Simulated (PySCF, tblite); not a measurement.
# C4H11AsGeS: geometry, infrared bands and NMR shifts

Wanted: the infrared bands and NMR shifts of C4H11AsGeS (`C[S][Ge@@H]([AsH2])[CH]1CC1`), by calculation.

Programs: tblite 0.8.0 and PySCF 2.14.0, with density-fitted response routines of our own. Each step states its level of theory. These are calculated values for one molecule in the gas phase, unless marked as measured. Atoms are numbered from 0 throughout.

## (1) The molecule as given

18 atoms, charge 0, multiplicity 1; geometry from: force field or distance geometry start.

Bonds of the start (Å): C0–S1 1.83, S1–Ge2 2.21, Ge2–As3 2.41, Ge2–C4 1.96, C4–C5 1.51, C5–C6 1.52, C6–C4 1.51, C0–H7 1.10, C0–H8 1.11, C0–H9 1.12, Ge2–H10 1.55, As3–H11 1.56, As3–H12 1.55, C4–H13 1.12, C5–H14 1.10, C5–H15 1.13, C6–H16 1.12, C6–H17 1.11.

## (2) Optimising the geometry with GFN2-xTB

The job: settings as JSON, then the geometry in Å.

```
{"job": {"kind": "relax", "xc": "GFN2-xTB", "basis": "xTB"}, "charge": 0, "multiplicity": 1}
C      2.407100    -0.773400     0.881600
S      2.364100     0.612100    -0.312900
Ge     0.207400     1.003200    -0.014500
As    -0.417300     2.965800    -1.275100
C     -0.844700    -0.515000    -0.657500
C     -1.244800    -1.507700     0.410100
C     -2.271400    -0.542000    -0.154500
H      3.444900    -1.139300     0.980200
H      1.758900    -1.601100     0.521900
H      2.046100    -0.428700     1.883500
H     -0.096200     1.251000     1.483100
H      0.838700     3.736700    -0.765900
H      0.318000     2.439900    -2.532300
H     -0.692900    -0.935900    -1.684200
H     -1.355400    -2.543300     0.056200
H     -0.912700    -1.262100     1.457300
H     -2.557000     0.272100     0.552500
H     -3.001400    -1.026000    -0.841400
```

Launch:

```bash
> OMP_NUM_THREADS=1 python probes_run.py task.json out
```

This one command runs all jobs of the session in turn.

What it wrote:

```text
step      E/eV     max force
  0    -590.34496    1.464
  1    -590.51549    0.968
  2    -590.65400    0.671
  3    -590.67953    0.454
  4    -590.72618    0.351
  5    -590.73963    0.338
  6    -590.75048    0.162
  7    -590.75326    0.125
  8    -590.75646    0.134
  9    -590.75890    0.127
 10    -590.76097    0.111
 11    -590.76256    0.123
 12    -590.76434    0.131
 13    -590.76625    0.177
 14    -590.76798    0.162
 15    -590.76921    0.090
 16    -590.77005    0.073
 17    -590.77060    0.067
 18    -590.77101    0.066
 19    -590.77134    0.053
 20    -590.77162    0.040
 21    -590.77185    0.048
 22    -590.77208    0.057
 23    -590.77234    0.059
 24    -590.77263    0.046
 25    -590.77289    0.037
 26    -590.77304    0.026
 27    -590.77315    0.027
 28    -590.77326    0.025
 29    -590.77340    0.031
 30    -590.77356    0.034
 31    -590.77366    0.022
 32    -590.77373    0.016
 33    -590.77377    0.019
 34    -590.77382    0.021
 35    -590.77387    0.021
 36    -590.77391    0.017
 37    -590.77395    0.020
 38    -590.77399    0.019
 39    -590.77403    0.020
 40    -590.77408    0.018
 41    -590.77412    0.017
 42    -590.77416    0.016
 43    -590.77419    0.016
 44    -590.77424    0.023
 45    -590.77433    0.027
 46    -590.77444    0.027
 47    -590.77455    0.024
 48    -590.77462    0.021
 49    -590.77469    0.020
 50    -590.77478    0.023
 51    -590.77489    0.031
 52    -590.77500    0.029
 53    -590.77508    0.024
 54    -590.77516    0.022
 55    -590.77523    0.021
 56    -590.77531    0.023
 57    -590.77538    0.024
 58    -590.77545    0.021
 59    -590.77552    0.018
 60    -590.77563    0.037
 61    -590.77576    0.050
 62    -590.77592    0.046
 63    -590.77606    0.026
 64    -590.77616    0.025
 65    -590.77625    0.026
 66    -590.77634    0.033
 67    -590.77644    0.030
 68    -590.77656    0.030
 69    -590.77666    0.022
 70    -590.77672    0.019
 71    -590.77676    0.019
 72    -590.77681    0.023
 73    -590.77688    0.028
 74    -590.77699    0.024
 75    -590.77707    0.024
 76    -590.77714    0.025
 77    -590.77719    0.015
 78    -590.77722    0.013
 79    -590.77725    0.013
 80    -590.77728    0.019
 81    -590.77732    0.023
 82    -590.77736    0.016
 83    -590.77738    0.011
 84    -590.77741    0.015
 85    -590.77743    0.016
 86    -590.77747    0.020
 87    -590.77750    0.015
 88    -590.77753    0.012
 89    -590.77756    0.016
 90    -590.77759    0.017
 91    -590.77763    0.017
 92    -590.77767    0.013
 93    -590.77769    0.011
 94    -590.77772    0.011
 95    -590.77774    0.012
 96    -590.77777    0.012
 97    -590.77779    0.010
```

Relaxation path: (not every step is listed)

| step | energy from step 0 (eV) | largest force (eV/Å) |
| --- | --- | --- |
| 0 | 0.0000 | 1.4641 |
| 1 | -0.1705 | 0.9675 |
| 2 | -0.3090 | 0.6713 |
| 3 | -0.3346 | 0.4541 |
| 4 | -0.3812 | 0.3512 |
| 5 | -0.3947 | 0.3376 |
| 6 | -0.4055 | 0.1615 |
| 7 | -0.4083 | 0.1247 |
| 8 | -0.4115 | 0.1339 |
| 16 | -0.4251 | 0.0728 |
| 24 | -0.4277 | 0.0463 |
| 32 | -0.4288 | 0.0164 |
| 40 | -0.4291 | 0.0184 |
| 48 | -0.4297 | 0.0208 |
| 56 | -0.4303 | 0.0235 |
| 64 | -0.4312 | 0.0255 |
| 72 | -0.4318 | 0.0234 |
| 80 | -0.4323 | 0.0191 |
| 88 | -0.4326 | 0.0116 |
| 92 | -0.4327 | 0.0131 |
| 93 | -0.4327 | 0.0110 |
| 94 | -0.4328 | 0.0112 |
| 95 | -0.4328 | 0.0117 |
| 96 | -0.4328 | 0.0117 |
| 97 | -0.4328 | 0.0102 |

Distances of close pairs at the start and the end, largest changes first:

| bond | before (Å) | after (Å) | change (Å) |
| --- | --- | --- | --- |
| As3–H11 | 1.559 | 1.498 | -0.061 |
| As3–H12 | 1.548 | 1.501 | -0.048 |
| C5–H15 | 1.126 | 1.082 | -0.044 |
| C4–H13 | 1.120 | 1.085 | -0.035 |
| C0–H9 | 1.119 | 1.086 | -0.033 |
| C6–H16 | 1.115 | 1.082 | -0.033 |
| C6–H17 | 1.113 | 1.080 | -0.033 |
| S1–Ge2 | 2.212 | 2.243 | +0.030 |

The end geometry stands in the next job.

## (3) Vibrational analysis with GFN2-xTB

The job: settings as JSON, then the geometry in Å.

```
{"job": {"kind": "ir", "xc": "GFN2-xTB", "basis": "xTB"}, "charge": 0, "multiplicity": 1}
C      2.466861    -0.860150     0.851093
S      2.413002     0.661367    -0.147251
Ge     0.214893     1.091170    -0.034638
As    -0.457358     3.088433    -1.218638
C     -0.803626    -0.528094    -0.562456
C     -1.323042    -1.455323     0.493271
C     -2.266233    -0.557458    -0.231843
H      3.515017    -1.120753     0.952580
H      1.931780    -1.655017     0.340890
H      2.032843    -0.675383     1.829277
H     -0.091968     1.193069     1.484363
H      0.868099     3.731429    -0.945917
H      0.093851     2.520310    -2.493662
H     -0.517106    -0.981909    -1.505067
H     -1.353528    -2.515352     0.283802
H     -1.102673    -1.221545     1.526574
H     -2.678227     0.283614     0.310982
H     -2.951344    -0.992092    -0.945016
```

What it wrote:

```text
mode    cm-1     km/mol
  1      26.5      0.13
  2      43.8      2.61
  3      47.9      1.12
  4      68.4      1.02
  5      76.7      1.99
  6      90.8      5.67
  7     118.8      1.68
  8     165.7      2.21
  9     215.6      1.51
 10     241.1      3.91
 11     280.1      6.89
 12     369.4     48.59
 13     500.7     76.06
 14     570.8    186.08
 15     624.8     10.84
 16     653.2    104.62
 17     695.1     81.15
 18     719.2     17.88
 19     809.5      3.59
 20     833.6     11.51
 21     946.6      0.14
 22     951.8     10.91
 23     962.5      0.37
 24     982.7     14.25
 25     998.2    113.48
 26    1009.8     39.72
 27    1063.5      1.52
 28    1073.0      0.50
 29    1108.2      0.18
 30    1155.3      0.06
 31    1217.2      3.89
 32    1318.4      2.57
 33    1322.4     10.66
 34    1438.2      0.07
 35    1448.7      5.13
 36    1454.4      8.50
 37    1481.8      1.55
 38    1650.0    487.56
 39    1915.8    623.45
 40    1935.6    453.29
 41    3004.9     33.34
 42    3019.3      5.15
 43    3028.8      8.44
 44    3043.4     20.59
 45    3052.4     21.81
 46    3055.4      5.47
 47    3069.8     25.09
 48    3083.7     63.94
```

Which atoms move in the most intense modes:

| cm⁻¹ | km/mol | atoms |
| --- | --- | --- |
| 501 | 76.1 | C4 46 %, Ge2 19 % |
| 571 | 186.1 | H10 47 %, H12 41 % |
| 653 | 104.6 | H10 69 %, H12 13 %, H11 11 % |
| 695 | 81.2 | H10 53 %, H12 36 % |
| 998 | 113.5 | H11 49 %, H12 49 % |
| 1650 | 487.6 | H10 98 % |
| 1916 | 623.5 | H12 94 % |
| 1936 | 453.3 | H11 94 % |

## (4) Shielding tensors: PBE0/pcSseg-1

Same as in step 3 but for these lines:

```diff
@@ -1,2 +1,2 @@
-{"job": {"kind": "ir", "xc": "GFN2-xTB", "basis": "xTB"}, "charge": 0, "multiplicity": 1}
+{"job": {"kind": "nmr", "xc": "PBE0", "basis": "pcSseg-1"}, "charge": 0, "multiplicity": 1}
 C      2.466861    -0.860150     0.851093
```

Method: GIAO PBE0/pcSseg-1 NMR shielding, non-relativistic, gas phase.

What it wrote:

```text
coarse grid: 68976 points
cycle   1  E = -4868.6653102188  dE = -8.672e-01  |g| = 1.131e+00  |ddm| = 3.973e+00
cycle   2  E = -4868.6243370729  dE =  4.097e-02  |g| = 1.092e+00  |ddm| = 1.240e+00
cycle   3  E = -4868.7524539358  dE = -1.281e-01  |g| = 1.741e-01  |ddm| = 8.828e-01
cycle   4  E = -4868.7578588228  dE = -5.405e-03  |g| = 4.399e-02  |ddm| = 2.073e-01
cycle   5  E = -4868.7582505641  dE = -3.917e-04  |g| = 7.667e-03  |ddm| = 5.214e-02
cycle   6  E = -4868.7582631646  dE = -1.260e-05  |g| = 2.213e-03  |ddm| = 1.084e-02
cycle   7  E = -4868.7582644332  dE = -1.269e-06  |g| = 4.993e-04  |ddm| = 2.744e-03
final grid: 141784 points
cycle   8  E = -4868.7582755558  dE = -4.903e-08  |g| = 5.728e-04  |ddm| = 2.197e-03
cycle   9  E = -4868.7582755011  dE =  5.468e-08  |g| = 7.483e-04  |ddm| = 1.449e-03
cycle  10  E = -4868.7582756485  dE = -1.473e-07  |g| = 7.899e-05  |ddm| = 7.693e-04
cycle  11  E = -4868.7582756492  dE = -7.058e-10  |g| = 1.042e-05  |ddm| = 6.676e-05
converged SCF energy = -4868.7582756492

GIAO shielding tensors (ppm)
atom      isotropic    diamagn.    paramagn.     s11        s22        s33       span
  0 C      169.118     251.639     -82.521    156.837    162.467    188.051     31.215
  1 S      630.517    1058.185    -427.668    511.957    589.505    790.090    278.133
  2 Ge    1276.370    2756.973   -1480.603   1180.306   1270.355   1378.448    198.142
  3 As    1975.118    2876.883    -901.764   1856.295   2003.185   2065.876    209.580
  4 C      181.216     252.033     -70.817    154.628    164.574    224.444     69.815
  5 C      178.777     251.870     -73.093    147.405    175.581    213.345     65.940
  6 C      186.110     255.199     -69.089    156.950    179.933    221.447     64.497
  7 H       29.580      28.759       0.821     23.292     26.258     39.191     15.899
  8 H       29.200      32.331      -3.131     22.905     28.922     35.772     12.866
  9 H       29.622      31.365      -1.743     24.759     27.589     36.518     11.759
 10 H       27.033      30.347      -3.314     21.462     22.695     36.941     15.479
 11 H       29.740      28.997       0.743     20.997     25.761     42.462     21.465
 12 H       29.684      29.282       0.402     21.784     25.739     41.530     19.746
 13 H       31.506      32.939      -1.433     24.551     28.409     41.559     17.008
 14 H       30.869      30.644       0.225     25.189     25.705     41.714     16.525
 15 H       31.332      32.207      -0.875     25.365     29.708     38.924     13.558
 16 H       31.614      32.087      -0.473     24.937     30.321     39.584     14.647
 17 H       31.097      30.718       0.379     25.111     25.925     42.254     17.143
```

Wall time 3.2 min (1 thread of Intel Xeon at 2.50GHz, shared host); peak memory 1 GiB.

Shifts follow as δ = σ(reference) − σ, with reference shieldings (ppm) from runs at the same level and on the same kind of geometry: ¹H TMS 31.72, ¹³C TMS 186.9, ³³S CS2 504, ⁷³Ge GeMe4 1331, ⁷⁵As AsH3 1989. The references are single molecules in the gas phase. Shifts against hydride references such as AlH4− lie on their own scale. Atoms listed in one row are averaged.

| atoms | environment | σ (ppm) | δ (ppm) |
| --- | --- | --- | --- |
| C0 | methyl carbon bonded to S | 169.1 | 17.8 |
| C5 | three-membered-ring carbon | 178.8 | 8.1 |
| C4 | three-membered-ring carbon | 181.2 | 5.7 |
| C6 | three-membered-ring carbon | 186.1 | 0.8 |
| H10 | hydrogen on a germanium bonded to C, As, S | 27.03 | 4.68 |
| H7, H8, H9 | hydrogen on a methyl carbon bonded to S | 29.47 | 2.25 |
| H11, H12 | hydrogen on an arsenic bonded to Ge | 29.71 | 2.00 |
| H14 | hydrogen on a three-membered-ring carbon | 30.87 | 0.85 |
| H17 | hydrogen on a three-membered-ring carbon | 31.10 | 0.62 |
| H15 | hydrogen on a three-membered-ring carbon | 31.33 | 0.38 |
| H13 | hydrogen on a three-membered-ring carbon | 31.51 | 0.21 |
| H16 | hydrogen on a three-membered-ring carbon | 31.61 | 0.10 |
| S1 | sulfur bonded to C, Ge | 631 | -127 |
| Ge2 | germanium bonded to C, As, S, H | 1276 | 55 |
| As3 | arsenic bonded to Ge, 2 H | 1975 | 14 |

Charges from the same density, by scheme (e):

| atoms | Mulliken | IAO | Hirshfeld | ESP fit |
| --- | --- | --- | --- | --- |
| C0 | -0.38 | -0.49 | -0.12 | -0.31 |
| S1 | -0.24 | -0.17 | -0.13 | -0.29 |
| Ge2 | 0.47 | 0.51 | 0.27 | 0.12 |
| As3 | -0.23 | -0.01 | 0.05 | -0.17 |
| C4 | -0.54 | -0.38 | -0.13 | 0.14 |
| C5 | -0.18 | -0.28 | -0.09 | -0.22 |
| C6 | -0.19 | -0.28 | -0.09 | -0.40 |

Mayer bond orders: C0–S1 0.98, S1–Ge2 1.00, Ge2–As3 1.00, Ge2–C4 0.85, C4–C5 0.93, C5–C6 0.98, C6–C4 0.93.

Ring of atoms C4, C5, C6: NICS(0) -44.9, NICS(1) -8.9, NICS(1)zz -22.9 ppm (means of both faces).

In rings of three or four atoms NICS is ruled by the nearby σ bonds, so it says little on aromaticity.

Orbitals, density, ELF and potential are computed afterwards from the orbital file.

Frontier orbitals at PBE0/pcSseg-1, with the share of their density that lies nearest to each atom:

| orbital | energy (eV) | lies on |
| --- | --- | --- |
| HOMO | -6.57 | S1 78 % |
| LUMO | -0.20 | As3 32 %; Ge2 26 %; S1 14 % |

ELF in a plane through or near 6 of the atoms.

Ten even steps from '0' (0.00) to '9' (1.00):
```
0000000000000000000000000000
0000000000000000000000000000
0000000000000000000000000000
0000000000000000000000000000
0000000002651000000000000000
0000000029998100000000000000
0000000018998200287314640000
0000012114676400699679992000
0000599974588620176369993000
0000599976961751038862100000
0000035556868843562155100000
0000000001135211664568620000
0000000000014543346888520000
0000000001245553101343200000
0000000025631243200000000000
0000000036742245640000000000
0000000025665335740000000000
0000000000221100100000000000
0000000000000000000000000000
0000000000000000000000000000
```
The map spans 12.3 Å across and 12.9 Å up, centred on the molecule. Atoms in the plane (x, y in Å): C0 (2.5, 1.0), S1 (2.4, -0.8), C4 (-0.9, 0.3), H7 (3.6, 1.3), H14 (-1.4, 2.5), H17 (-3.1, 0.6).

log10 of the density (e/Å³) in the same plane.

Ten even steps from '0' (-4.0) to '9' (1.2):
```
0000000000000000000000000000
0000000000000000000000000000
0000000000000000000000000000
0000000000111000000000000000
0000000123443210011110000000
0000001245665432233332210000
0000123456776543455555432000
0001234556777644577777653100
0002456777777654578987753100
0002457777798765567776542100
0001345666777766678876542000
0000123444566777779976542000
0000001233456666666665431000
0000001234566665545544320000
0000001235677766543322100000
0000001245677766543210000000
0000001234556655542100000000
0000000123344443321000000000
0000000001222222110000000000
0000000000000000000000000000
```
The map spans 12.3 Å across and 12.9 Å up, centred on the molecule. Atoms in the plane (x, y in Å): C0 (2.5, 1.0), S1 (2.4, -0.8), C4 (-0.9, 0.3), H7 (3.6, 1.3), H14 (-1.4, 2.5), H17 (-3.1, 0.6).

On the surface of density 0.002 e/bohr³ the electrostatic potential runs from -1.11 V near S1 to 0.79 V near H14.

## (5) What came out

| quantity | value |
| --- | --- |
| strongest single infrared mode (GFN2-xTB) | 1916 cm⁻¹, 623 km/mol |
| zero-point energy (GFN2-xTB) | 81.4 kcal/mol |
| ¹³C shifts against TMS (PBE0/pcSseg-1) | 17.8, 8.1, 5.7, 0.8 ppm |
| ¹H shifts against TMS (PBE0/pcSseg-1, means over atoms taken as alike) | 4.68, 2.25, 2.00, 0.85, 0.62, 0.38, 0.21, 0.10 ppm |
| ³³S shifts against CS2 (PBE0/pcSseg-1) | -127 ppm |
| ⁷³Ge shifts against GeMe4 (PBE0/pcSseg-1) | 55 ppm |
| ⁷⁵As shifts against AsH3 (PBE0/pcSseg-1) | 14 ppm |
| surface potential, least and greatest | -1.11 V and 0.79 V |

What this shows: Relaxing lowered the energy by 0.433 eV in 97 steps; the close pair that moved most is As3–H11, from 1.559 to 1.498 Å. All 48 modes are real, so the xTB geometry is a minimum. The strongest single mode, at 1916 cm⁻¹, moves mainly H12. Unscaled tight-binding wavenumbers are off by several per cent, some by more. Its intensities can rank the bands wrongly. At PBE0/pcSseg-1: Shielding is most anisotropic at S1 (span 278 ppm, paramagnetic term -428 ppm). Spin-orbit coupling is left out, which matters for shieldings and couplings at and beside the heavy atoms.
